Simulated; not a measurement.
# SiNi3: a trial structure relaxed

Aim: relax SiNi3 from this start, BiF3 (D0_3) type (Fm-3m, No. 225), and see where it ends.

Method: DFT PBE, scalar-relativistic, plane waves, PAW.

## 1. Starting point

It takes space group Fm-3m (No. 225, cubic). The conventional cell has a = 5.747 Å, b = 5.747 Å, c = 5.747 Å, α = 90.00°, β = 90.00°, γ = 90.00°. Around Si (site symmetry m-3m) lie 8 Ni at 2.49 Å. Ni (site symmetry m-3m) is surrounded by 8 Ni at 2.49 Å. Ni (site symmetry -43m) is surrounded by 4 Si at 2.49 Å and 4 Ni at 2.49 Å.

Coordinates:

```
CELL_PARAMETERS angstrom
0.00000 2.87369 2.87369
2.87369 0.00000 2.87369
2.87369 2.87369 0.00000
ATOMIC_POSITIONS crystal
Si 0.00000 0.00000 0.00000
Ni 0.50000 0.50000 0.50000
Ni 0.25000 0.25000 0.25000
Ni 0.75000 0.75000 0.75000
```

## 2. Quick check of gap, pressure and forces

The input, input.yaml:

```yaml
crystal:
  lattice:
    - [0.0, 2.8736914857, 2.8736914857]
    - [2.8736914857, 0.0, 2.8736914857]
    - [2.8736914857, 2.8736914857, 0.0]
  atoms:
    - { symbol: Si, position: [0.0, 0.0, 0.0] }
    - { symbol: Ni, position: [0.5, 0.5, 0.5], spin: 2.0 }
    - { symbol: Ni, position: [0.25, 0.25, 0.25], spin: 2.0 }
    - { symbol: Ni, position: [0.75, 0.75, 0.75], spin: 2.0 }
basis:
  ecutwfc: 420
kpoints:
  mp_grid: { grid: [6, 6, 6] }
hamiltonian:
  xc: pbe
scf:
  occupations: { method: gaussian, width: 0.1 }
  lower_state_search: "off"
output:
  forces: true
  stress: true
  eigenvalues: true
  populations: true
magnetization:
  spin_polarized: true
```

On the command line:

```console
dft run input.yaml --threads 1 --pin off --max-ram 2560MiB --backend cpu --events-out ev --progress --plain --runs-dir out
```

What it wrote, cut to the lines that bear on the results:

```text
Warning: RAYON_NUM_THREADS=1 ignored (pool sized by the plan → 1); use --threads N
[...]
Pseudopotentials: kind: paw
Pseudopotential: Si, paw, valence charge 4, recommended cutoff 420 eV (normal), Si.paw
Pseudopotential: Ni, paw, valence charge 18, recommended cutoff 420 eV (normal), Ni.paw
Functional definition: PBE
[...]
Crystal: 4 atoms, lattice volume = 47.462 Å³
Basis set: ecut = 420 eV, 941 PW (Γ), exchange–correlation on 60×60×60 points (8 copies of the dense FFT grid, shifted against one another)
Bands: 39, of which v1, the nominal top of the filled ones, is band 29 counted from 1 (28 counted from 0)
Symmetry: 48 space group operations
Space group: Fm-3m (ITA 225), of the structure as read, at distance tolerance 3.6e-5 Å
Magnetic group: BNS 225.116 (UNI 1618), of the structure as read, at distance tolerance 3.6e-5 Å
k-points: 16 of 216
[...]
Starting moments: Σ|m| = 6 μB on 3 of 4 sites
[...]
SCF iter   1: F=—  HF=-18155.325734 eV  |F-HF|=—  |Δ(HF+E_count)|=         —  Δρ=1.97e-1 (↑1.09e-1 ↓1.97e-1)  dr2=3.87e0  dr2_m=9.95e0  M=1.655 μB ∫|m|=2.068 μB  β_m=0.30  ethr=3.10e-3  ⟨swp⟩=5.9  Hψ=4405  notcnv=0  defer=1
[...]
spin=Collinear: Kerker preconditioning applied to the charge; magnetization (m = ρ↑ − ρ↓) channel mixes plain (no charge-response kernel on spin).
[...]
spin-set hold released at iteration 2 (the charge has settled, or the pull on large starting moments outlasts its swing): the magnetisation degrees of freedom join the quasi-Newton model from the next iteration; the mixer history was flushed
[...]
SCF iter  17: F=-18156.237526 eV  HF=-18156.237526 eV  |F-HF|=1.72e-8  |Δ(HF+E_count)|=  2.11e-10  Δρ=3.48e-6 (↑3.48e-6 ↓3.46e-6)  dr2=1.75e-8  dr2_m=9.28e-12  M=0.000 μB ∫|m|=0.000 μB  ethr=3.42e-11  ⟨swp⟩=1.4  Hψ=2592  notcnv=0
WARN: the starting moments were not kept: the SCF closed with an absolute magnetisation of 6.9e-6 μB, where they sum to 6 μB in size (3 sites). That is at most 0.1 of that sum. Measured as dr2_m measures the in/out step, that magnetisation stands 4.6e-11 eV from none, at or under the [...]
SCF converged after 17 iterations
Magnetization: 0.0000 μB (29.0000 up, 29.0000 down)
Absolute magnetization: 0.0000 μB (∫|ρ↑−ρ↓|, with the PAW one-centre terms)
Spin contamination: 0.0000 ħ² per cell (⟨S²⟩ above its minimum at these occupations)
Per-site moments (μB) at R_I (Å): [(1.5228794348807187e-7, 1.0265845545677892), (3.3561497722078916e-6, 1.0265845545677892), (1.458381930394679e-6, 1.0265845545677892), (1.4583819303225524e-6, 1.0265845545677892)]
Free energy (F): -18156.237526 eV
[...]
E sigma→0 (E₀):  -18156.228050 eV
Entropy (-TS):   -0.018951 eV (-4.738 meV/atom)
Fermi energy:    15.676071 eV
[...]
--- Forces (eV/Å), atoms counted from 1 ---
  atom   1  Si    -0.00000000     0.00000000     0.00000000
  atom   2  Ni     0.00000000    -0.00000000     0.00000000
  atom   3  Ni     0.00000000     0.00000000     0.00000000
  atom   4  Ni     0.00000000     0.00000000    -0.00000000
[...]
--- Stress (GPa, compression-positive) ---
      -14.782471       0.000000      -0.000000
        0.000000     -14.782471      -0.000000
       -0.000000      -0.000000     -14.782471
  P = ⅓ Tr σ = -14.7825 GPa (-147.825 kbar)
--- Band table (eV; the first three rows and the last of 32) ---
[...]
--- Löwdin populations: 4 sites ---
  site symbol       q [e]    m [muB]
     0     Si      4.5510     0.0000
     1     Ni     17.6582     0.0000
     2     Ni     17.5846     0.0000
     3     Ni     17.5846     0.0000
  spilling = 0.010716 (of n_electrons = 58.000000)
```

It took 3.1 s on 1 thread of Intel Xeon 6975P-C (Granite Rapids), shared host; peak memory 0.39 GiB.

By site:

```
atom  Löwdin electrons
 Si1              4.55
 Ni2             17.66
 Ni3             17.58
 Ni4             17.58
```

The Löwdin counts miss 0.62 of the 58 electrons, which the atomic orbitals do not span, so they are no charges.

The probe gives pressure -14.8 GPa, largest force 0.00 eV/Å, gap on this mesh none (metal). Stress or forces are large, so a loose relaxation on a coarse mesh comes first.

## 3. Coarse relaxation

The input, input.yaml:

```yaml
crystal:
  lattice:
    - [0.0, 2.8736914857, 2.8736914857]
    - [2.8736914857, 0.0, 2.8736914857]
    - [2.8736914857, 2.8736914857, 0.0]
  atoms:
    - { symbol: Si, position: [0.0, 0.0, 0.0] }
    - { symbol: Ni, position: [0.5, 0.5, 0.5] }
    - { symbol: Ni, position: [0.25, 0.25, 0.25] }
    - { symbol: Ni, position: [0.75, 0.75, 0.75] }
basis:
  ecutwfc: 420
kpoints:
  mp_grid: { grid: [6, 6, 6] }
hamiltonian:
  xc: pbe
scf:
  occupations: { method: gaussian, width: 0.1 }
  lower_state_search: "off"
output:
  forces: true
  stress: true
  eigenvalues: true
relax:
  adjacent_minimum: "off"
  f_tol: 0.04
  max_steps: 70
  cell: { stress_tol: 0.4 }
```

On the command line:

```console
dft run input.yaml --threads 1 --pin off --max-ram 2560MiB --backend cpu --events-out ev --progress --plain --runs-dir out
```

What it wrote:

```text
Warning: RAYON_NUM_THREADS=1 ignored (pool sized by the plan → 1); use --threads N
Engine: dft, x86_64-unknown-linux-gnu
[... 4 set-up lines as earlier in the session ...]
  parameter kappa = 0.804
  parameter beta = 0.06672455060314922
  exchange = pbe_x(kappa = kappa, mu = beta*pi^2/3)
  correlation = pbe_c(beta = beta)
Crystal: 4 atoms, lattice volume = 47.462 Å³
Basis set: ecut = 420 eV, 941 PW (Γ), exchange–correlation on 60×60×60 points (8 copies of the dense FFT grid, shifted against one another)
Bands: 35, of which v1, the nominal top of the filled ones, is band 29 counted from 1 (28 counted from 0)
[... 2 set-up lines as earlier in the session ...]
k-points: 16 of 216
Non-local potential: Si, projectors of the file, l = 0: 2, l = 1: 2, l = 2: 2
Non-local potential: Ni, projectors of the file, l = 0: 3, l = 1: 2, l = 2: 3, l = 3: 1
PAW form: soft (Blöchl's): semilocal exchange-correlation on the pseudo side does not see the compensation charge
PAW one-centre angular grid: Si, 110 points (default); XC on 64 Gauss nodes
PAW one-centre angular grid: Ni, 590 points (default); XC on 64 Gauss nodes
Initial density: superposition of atomic densities (neutral atoms: chi_scale 0, normalization atom), corrected by the library's trained network
Initial wavefunctions: pseudopotential atomic-orbital guess
Functional: x = pbe(κ = 0.804, μ = 0.2195149727645171), c = pbe(β = 0.06672455060314922)
SCF iter   1: F=—  HF=-18156.236950 eV  |F-HF|=—  |Δ(HF+E_count)|=         —  Δρ=3.77e-3  dr2=6.15e-3  ethr=1.77e-3  ⟨swp⟩=5.3  Hψ=1963  notcnv=0
preconditioner: auto → Kerker (q_TF=auto, 2.821 Å⁻¹)  [metal: Δε(μ)=0.123 eV  Ē_g=6.589 eV  σ=0.100 eV  W_gap=0.46  n_scr=14 (ndim 8)  ℏωp=31.4 eV  f_vac=0.000  D(μ)=3.77/eV (n_scr^D=58)]
SCF iter   2: F=—  HF=-18156.237518 eV  |F-HF|=—  |Δ(HF+E_count)|=   5.68e-4  Δρ=1.62e-3  dr2=1.23e-3  ethr=1.06e-5  ⟨swp⟩=2.0  Hψ=1080  notcnv=0
SCF iter   3: F=—  HF=-18156.237548 eV  |F-HF|=—  |Δ(HF+E_count)|=   2.95e-5  Δρ=6.71e-4  dr2=1.87e-4  ethr=2.12e-6  ⟨swp⟩=1.1  Hψ=580  notcnv=0
SCF iter   4: F=—  HF=-18156.237524 eV  |F-HF|=—  |Δ(HF+E_count)|=   2.34e-5  Δρ=2.14e-4  dr2=2.59e-5  ethr=3.22e-7  ⟨swp⟩=2.2  Hψ=732  notcnv=0
SCF iter   5: F=—  HF=-18156.237526 eV  |F-HF|=—  |Δ(HF+E_count)|=   1.55e-6  Δρ=6.49e-5  dr2=1.21e-6  ethr=4.47e-8  ⟨swp⟩=2.0  Hψ=755  notcnv=0
SCF iter   6: F=-18156.237526 eV  HF=-18156.237526 eV  |F-HF|=2.74e-8  |Δ(HF+E_count)|=   7.48e-8  Δρ=1.20e-5  dr2=4.25e-8  ethr=1.72e-10  ⟨swp⟩=5.6  Hψ=2596  notcnv=0
SCF 1 converged in 6 iterations: F = -18156.237526 eV  dr2 = 4.25e-8
relax step   1: F+E_penalty+E_count = -18156.23752575 eV  Δ(F+E_penalty+E_count) = +0.000e0 eV  max|allowed force component| = 6.476e-17 eV/Å  Δτ_max = 0.0000 Å  P = -14.783 GPa  Ω = 47.462 Å³  (6 SCF iters, dr2 threshold 1.00e-7 eV, accepted)
Crystal: 4 atoms, lattice volume = 44.970 Å³
Basis set: ecut = 420 eV, 893 PW (Γ), exchange–correlation on 60×60×60 points (8 copies of the dense FFT grid, shifted against one another)
Initial density: handed on by an earlier stage of this run
Initial wavefunctions: those handed on with the density
iter 1 solved again at ethr=1.88e-5 eV; its pass at ethr=3.10e-3 eV (dr2=1.09e-2 eV) is discarded
SCF iter   1: F=—  HF=-18156.409085 eV  |F-HF|=—  |Δ(HF+E_count)|=         —  Δρ=6.18e-3  dr2=1.13e-2  ethr=1.88e-5  ⟨swp⟩=1.8  Hψ=2571  notcnv=0
preconditioner: auto → Kerker (q_TF=auto, 2.846 Å⁻¹)  [metal: Δε(μ)=0.056 eV  Ē_g=6.997 eV  σ=0.100 eV  W_gap=0.30  n_scr=14 (ndim 8)  ℏωp=32.3 eV  f_vac=0.000  D(μ)=3.52/eV (n_scr^D=50)]
SCF iter   2: F=—  HF=-18156.407451 eV  |F-HF|=—  |Δ(HF+E_count)|=   1.63e-3  Δρ=2.00e-3  dr2=1.61e-3  ethr=1.88e-5  ⟨swp⟩=1.2  Hψ=564  notcnv=0
SCF iter   3: F=—  HF=-18156.407024 eV  |F-HF|=—  |Δ(HF+E_count)|=   4.28e-4  Δρ=5.96e-4  dr2=2.05e-4  ethr=2.77e-6  ⟨swp⟩=1.0  Hψ=560  notcnv=0
SCF iter   4: F=—  HF=-18156.406974 eV  |F-HF|=—  |Δ(HF+E_count)|=   4.98e-5  Δρ=3.08e-4  dr2=4.85e-5  ethr=3.54e-7  ⟨swp⟩=2.0  Hψ=760  notcnv=0
SCF iter   5: F=—  HF=-18156.406962 eV  |F-HF|=—  |Δ(HF+E_count)|=   1.15e-5  Δρ=9.73e-5  dr2=3.21e-6  ethr=8.36e-8  ⟨swp⟩=2.1  Hψ=704  notcnv=0
SCF iter   6: F=-18156.406962 eV  HF=-18156.406962 eV  |F-HF|=1.99e-8  |Δ(HF+E_count)|=   1.45e-7  Δρ=2.00e-5  dr2=1.25e-7  ethr=6.90e-10  ⟨swp⟩=3.6  Hψ=2565  notcnv=0
SCF 2 converged in 6 iterations: F = -18156.406962 eV  dr2 = 1.25e-7
relax step   2: F+E_penalty+E_count = -18156.40696207 eV  Δ(F+E_penalty+E_count) = -1.694e-1 eV  max|allowed force component| = 2.382e-16 eV/Å  Δτ_max = 0.0000 Å  P = -6.436 GPa  Ω = 44.970 Å³  energy of the carried Pulay correction = +7.607e-4 eV  (6 SCF iters, dr2 threshold 4.00e-7 eV, accepted)
Crystal: 4 atoms, lattice volume = 43.220 Å³
Basis set: ecut = 420 eV, 869 PW (Γ), exchange–correlation on 60×60×60 points (8 copies of the dense FFT grid, shifted against one another)
iter 1 solved again at ethr=1.08e-5 eV; its pass at ethr=3.10e-3 eV (dr2=6.25e-3 eV) is discarded
SCF iter   1: F=—  HF=-18156.438295 eV  |F-HF|=—  |Δ(HF+E_count)|=         —  Δρ=4.77e-3  dr2=6.48e-3  ethr=1.08e-5  ⟨swp⟩=1.9  Hψ=2650  notcnv=0
preconditioner: auto → Kerker (q_TF=auto, 2.865 Å⁻¹)  [metal: Δε(μ)=0.063 eV  Ē_g=7.276 eV  σ=0.100 eV  W_gap=0.34  n_scr=14 (ndim 8)  ℏωp=32.9 eV  f_vac=0.000  D(μ)=3.32/eV (n_scr^D=26)]
SCF iter   2: F=—  HF=-18156.437352 eV  |F-HF|=—  |Δ(HF+E_count)|=   9.43e-4  Δρ=1.51e-3  dr2=8.50e-4  ethr=1.08e-5  ⟨swp⟩=1.2  Hψ=564  notcnv=0
SCF iter   3: F=—  HF=-18156.437120 eV  |F-HF|=—  |Δ(HF+E_count)|=   2.32e-4  Δρ=4.54e-4  dr2=1.00e-4  ethr=1.47e-6  ⟨swp⟩=1.1  Hψ=590  notcnv=0
SCF iter   4: F=—  HF=-18156.437089 eV  |F-HF|=—  |Δ(HF+E_count)|=   3.12e-5  Δρ=2.39e-4  dr2=2.60e-5  ethr=1.73e-7  ⟨swp⟩=2.0  Hψ=800  notcnv=0
SCF iter   5: F=—  HF=-18156.437083 eV  |F-HF|=—  |Δ(HF+E_count)|=   5.10e-6  Δρ=1.01e-4  dr2=3.22e-6  ethr=4.48e-8  ⟨swp⟩=2.2  Hψ=753  notcnv=0
SCF iter   6: F=-18156.437083 eV  HF=-18156.437083 eV  |F-HF|=2.12e-8  |Δ(HF+E_count)|=   4.70e-7  Δρ=1.83e-5  dr2=1.16e-7  ethr=6.90e-10  ⟨swp⟩=3.7  Hψ=2395  notcnv=0
SCF 3 converged in 6 iterations: F = -18156.437083 eV  dr2 = 1.16e-7
relax step   3: F+E_penalty+E_count = -18156.43708293 eV  Δ(F+E_penalty+E_count) = -3.012e-2 eV  max|allowed force component| = 3.053e-16 eV/Å  Δτ_max = 0.0000 Å  P = +1.319 GPa  Ω = 43.220 Å³  energy of the carried Pulay correction = +1.320e-3 eV  (6 SCF iters, dr2 threshold 4.00e-7 eV, accepted)
Crystal: 4 atoms, lattice volume = 43.492 Å³
iter 1 solved again at ethr=3.86e-7 eV; its pass at ethr=3.10e-3 eV (dr2=2.24e-4 eV) is discarded
SCF iter   1: F=—  HF=-18156.438130 eV  |F-HF|=—  |Δ(HF+E_count)|=         —  Δρ=7.59e-4  dr2=1.69e-4  ethr=3.86e-7  ⟨swp⟩=2.1  Hψ=2451  notcnv=0
preconditioner: auto → Kerker (q_TF=auto, 2.862 Å⁻¹)  [metal: Δε(μ)=0.063 eV  Ē_g=7.237 eV  σ=0.100 eV  W_gap=0.34  n_scr=14 (ndim 8)  ℏωp=32.8 eV  f_vac=0.000  D(μ)=3.33/eV (n_scr^D=26)]
SCF iter   2: F=—  HF=-18156.438107 eV  |F-HF|=—  |Δ(HF+E_count)|=   2.28e-5  Δρ=2.47e-4  dr2=2.22e-5  ethr=2.92e-7  ⟨swp⟩=1.1  Hψ=561  notcnv=0
SCF iter   3: F=—  HF=-18156.438102 eV  |F-HF|=—  |Δ(HF+E_count)|=   4.75e-6  Δρ=5.47e-5  dr2=1.60e-6  ethr=3.82e-8  ⟨swp⟩=1.9  Hψ=623  notcnv=0
iter 4 did not close the SCF: its close was put off for the readings that it lacked (scf_convergence_deferred on its scf_iter line)
SCF iter   4: F=-18156.438102 eV  HF=-18156.438102 eV  |F-HF|=2.60e-7  |Δ(HF+E_count)|=   9.91e-8  Δρ=2.72e-5  dr2=3.59e-7  ethr=2.77e-9  ⟨swp⟩=2.0  Hψ=825  notcnv=0
iter 5 did not close the SCF: its close was put off for the readings that it lacked (scf_convergence_deferred on its scf_iter line)
SCF iter   5: F=-18156.438102 eV  HF=-18156.438102 eV  |F-HF|=2.41e-8  |Δ(HF+E_count)|=   9.38e-8  Δρ=8.61e-6  dr2=2.36e-8  ethr=6.19e-10  ⟨swp⟩=1.9  Hψ=641  notcnv=0
SCF iter   6: F=-18156.438102 eV  HF=-18156.438102 eV  |F-HF|=2.85e-9  |Δ(HF+E_count)|=   2.24e-9  Δρ=3.15e-6  dr2=3.61e-9  ethr=4.07e-11  ⟨swp⟩=2.1  Hψ=1744  notcnv=0
SCF 4 converged in 6 iterations: F = -18156.438102 eV  dr2 = 3.61e-9
relax step   4: F+E_penalty+E_count = -18156.43810208 eV  Δ(F+E_penalty+E_count) = -1.019e-3 eV  max|allowed force component| = 2.637e-16 eV/Å  Δτ_max = 0.0000 Å  P = -0.005 GPa  Ω = 43.492 Å³  energy of the carried Pulay correction = +1.231e-3 eV  (6 SCF iters, dr2 threshold 4.00e-7 eV, accepted)
Basis set: ecut = 420 eV, 869 PW (Γ), exchange–correlation on 54×54×54 points (8 copies of the dense FFT grid, shifted against one another)
Initial wavefunctions: pseudopotential atomic-orbital guess (no wavefunctions were taken with the density)
iter 1 solved again at ethr=1.89e-7 eV; its pass at ethr=3.10e-3 eV (dr2=1.10e-4 eV) is discarded
SCF iter   1: F=—  HF=-18156.436355 eV  |F-HF|=—  |Δ(HF+E_count)|=         —  Δρ=1.48e-4  dr2=2.45e-6  ethr=1.89e-7  ⟨swp⟩=3.1  Hψ=3598  notcnv=0
preconditioner: auto → Kerker (q_TF=auto, 2.862 Å⁻¹)  [metal: Δε(μ)=0.063 eV  Ē_g=7.236 eV  σ=0.100 eV  W_gap=0.34  n_scr=14 (ndim 8)  ℏωp=32.8 eV  f_vac=0.000  D(μ)=3.34/eV (n_scr^D=26)]
SCF iter   2: F=—  HF=-18156.436328 eV  |F-HF|=—  |Δ(HF+E_count)|=   2.74e-5  Δρ=2.10e-4  dr2=1.09e-5  ethr=4.22e-9  ⟨swp⟩=2.0  Hψ=1029  notcnv=0
SCF iter   3: F=—  HF=-18156.436325 eV  |F-HF|=—  |Δ(HF+E_count)|=   2.25e-6  Δρ=3.12e-5  dr2=1.02e-7  ethr=4.22e-9  ⟨swp⟩=2.0  Hψ=766  notcnv=0
SCF iter   4: F=—  HF=-18156.436325 eV  |F-HF|=—  |Δ(HF+E_count)|=   1.25e-7  Δρ=8.06e-6  dr2=5.87e-9  ethr=1.76e-10  ⟨swp⟩=2.2  Hψ=989  notcnv=0
SCF iter   5: F=—  HF=-18156.436325 eV  |F-HF|=—  |Δ(HF+E_count)|=   4.85e-8  Δρ=3.48e-6  dr2=2.82e-9  ethr=1.01e-11  ⟨swp⟩=2.1  Hψ=1028  notcnv=0
SCF iter   6: F=-18156.436325 eV  HF=-18156.436325 eV  |F-HF|=3.64e-10  |Δ(HF+E_count)|=   2.11e-9  Δρ=1.24e-6  dr2=5.52e-10  ethr=4.41e-12  ⟨swp⟩=4.1  Hψ=2020  notcnv=0
SCF 5 converged in 6 iterations: F = -18156.436325 eV  dr2 = 5.52e-10
relax step   5: F+E_penalty+E_count = -18156.43632522 eV  Δ(F+E_penalty+E_count) = +1.777e-3 eV  max|allowed force component| = 2.845e-16 eV/Å  Δτ_max = 0.0000 Å  P = +0.042 GPa  Ω = 43.492 Å³  stress off target by 4.19e-2 GPa  SCF on the basis re-selected at this cell (its energy is not comparable with the rows above)  (6 SCF iters)
basis re-selected at this cell: Δ(F+E_penalty+E_count) = +1.777e-3 eV, ΔP = +0.047 GPa vs the last step (what re-selecting the basis moved, of the pressure what is left beyond the Pulay correction that the steps carried, after the strain that the cell walked since its last selection, with what the two solves' SCF thresholds leave and, on support functions, any second-order correction that the steps lacked; it is no measure of the basis error at this ecutwfc). The dense FFT grid was sized anew with the basis: this SCF ran on 27×27×27 points, the steps before it on 30×30×30, so part of this shift can come from that change (see relax.cell in the input reference). This SCF's stress stands 4.19e-2 GPa from its target on what of the cell is left free (relax.cell.stress_tol is 4.00e-1 GPa) and its largest allowed force component is 2.84e-16 eV/Å (relax.f_tol is 4.00e-2 eV/Å): within both
SCF converged after 6 iterations
Free energy (F): -18156.436325 eV
Harris-Foulkes:  -18156.436325 eV  (|F-HF|=3.64e-10)
Internal energy: -18156.419643 eV  (E = F + TS)
E sigma→0 (E₀):  -18156.427984 eV
Entropy (-TS):   -0.016682 eV (-4.171 meV/atom)
Fermi energy:    17.492525 eV
--- Per-component energies (eV) ---
  E_band       = -846.810320
  E_kinetic    = 897.359504
  E_local      = -11642.505515  (includes V_loc(G=0)·N_el)
  E_nonlocal   = 1939.078153
  E_hartree    = 4965.562645
  E_xc         = -312.165029
  E_vxc        = -378.420503  (∫ρ·V_xc dr)
  E_paw        = -5410.048955  (= ΣΔE_a)
  E_vpaw       = -1593.445920  (= ΣTr[D̂ρ^β])
  E_aug_tail   = 0.001434  (compensation charges beyond the density's cutoff)
  E_ewald      = -8593.701880
  E_smearing   = -0.016682  (= −TS)
  E_closure    = -0.000000  (closes the sum)
  Σ components = -18156.436325   (vs F -18156.436325, Δ=0.00e0)
--- Forces (eV/Å), atoms counted from 1 ---
  atom   1  Si     0.00000000    -0.00000000     0.00000000
  atom   2  Ni     0.00000000    -0.00000000     0.00000000
  atom   3  Ni    -0.00000000    -0.00000000    -0.00000000
  atom   4  Ni     0.00000000     0.00000000     0.00000000
  max |Σ_I F_I| component: 4.63e-17 eV/Å
--- Stress (GPa, compression-positive) ---
        0.041885       0.000000       0.000000
        0.000000       0.041885       0.000000
        0.000000       0.000000       0.041885
  P = ⅓ Tr σ = 0.0419 GPa (0.419 kbar)
--- Band table (eV; the first three rows and the last of 16) ---
  k-point 0: bands = ["-85.7799", "-85.7716", "-85.3985", "-46.2022", "-46.2022", "-46.2022", "-46.1849", "-46.1849", "-46.1849", "-45.8094", "-45.8094", "-45.8094", "5.5415", "13.1539", "13.1539", "13.1539", "13.5496", "13.5496", "14.8844", "14.8844", "14.8844", "16.2953", "16.2953", "16.2953", "16.7160", "16.7160", "16.8162", "16.8162", "20.8621", "21.0713", "21.0713", "21.0713", "22.4353", "22.4353", "22.4353"]
  k-point 1: bands = ["-85.7792", "-85.7721", "-85.3988", "-46.2051", "-46.2022", "-46.2022", "-46.1858", "-46.1858", "-46.1813", "-45.8104", "-45.8086", "-45.8086", "5.9242", "12.7157", "13.0743", "13.0743", "13.8444", "13.8444", "14.7268", "14.8327", "14.8327", "15.9406", "16.0594", "16.0594", "16.7594", "16.7594", "16.8030", "16.8030", "19.3385", "20.7863", "20.7863", "21.1258", "22.6120", "22.6120", "23.1842"]
  k-point 2: bands = ["-85.7774", "-85.7734", "-85.3993", "-46.2034", "-46.2020", "-46.2020", "-46.1877", "-46.1877", "-46.1822", "-45.8120", "-45.8069", "-45.8069", "6.9870", "11.3219", "13.0710", "13.0710", "14.3217", "14.3217", "14.3918", "14.7663", "14.7663", "15.6452", "15.6452", "15.6679", "16.6936", "16.6936", "16.8136", "16.8136", "17.6783", "20.5675", "20.5675", "20.8357", "21.8845", "21.8845", "24.5955"]
  k-point 15: bands = ["-85.7756", "-85.7745", "-85.4000", "-46.2234", "-46.2100", "-46.2071", "-46.1852", "-46.1716", "-46.1702", "-45.8151", "-45.8064", "-45.8025", "8.7424", "11.0592", "12.2108", "12.6576", "13.9635", "14.5784", "14.6192", "14.7598", "15.0024", "15.2870", "15.6125", "15.8675", "16.3440", "16.5785", "16.7070", "16.7826", "16.9782", "17.0959", "17.1541", "21.9189", "22.7399", "25.3003", "25.9516"]
--- Relaxed structure (4 steps of the walk, 4 accepted, 1 SCFs on fresh bases) ---
  F+E_penalty+E_count = -18156.43632522 eV   max|allowed force component| = 2.845e-16 eV/Å   (the final SCF, on the basis selected at the relaxed cell)
  cell:  # Å, volume = 43.4920 Å³
    - [2.6193396522973842e-34, 2.791213062466021, 2.791213062466021]
    - [2.791213062466021, 3.9011445463157337e-35, 2.791213062466021]
    - [2.791213062466021, 2.791213062466021, 2.101840963569431e-34]
  atoms:
    - { symbol: Si, position: [-6.28961084660094e-35, 8.322880811579114e-35, 5.377693630548496e-35] }
    - { symbol: Ni, position: [0.5, 0.5, 0.5] }
    - { symbol: Ni, position: [0.25, 0.25, 0.25] }
    - { symbol: Ni, position: [0.7500000000000001, 0.7500000000000001, 0.7500000000000001] }
```

Run time: 4.6 s. Hardware: 1 thread of Intel Xeon 6975P-C (Granite Rapids), shared host; peak memory 0.37 GiB.

Relaxation path:

```csv
step,energy from step 1 (eV/cell),largest force component (eV/Å),pressure (GPa),volume (Å³)
1,0.0000,0.0000,-14.78,47.46
2,-0.1694,0.0000,-6.44,44.97
3,-0.1996,0.0000,1.32,43.22
4,-0.2006,0.0000,-0.01,43.49
5,-0.1988,0.0000,0.04,43.49
```

Step 1 is the start. Step 5 repeats the geometry before it on a plane-wave basis chosen anew for that cell, so its energy need not be comparable with the rows above.

Lengths and angles in the start's conventional setting:

|  | before | after | change |
| --- | --- | --- | --- |
| a (Å) | 5.747 | 5.582 | -2.9 % |
| b (Å) | 5.747 | 5.582 | -2.9 % |
| c (Å) | 5.747 | 5.582 | -2.9 % |
| volume (Å³/atom) | 11.87 | 10.87 | -8.4 % |
| shortest distance (Å) | 2.489 | 2.417 | -2.9 % |
| space group (0.01 Å) | Fm-3m | Fm-3m | same |

Forces and stress were held to the start's 48 operations: a distortion of lower symmetry was not tested.

(Part 1 of 2 ends here.)
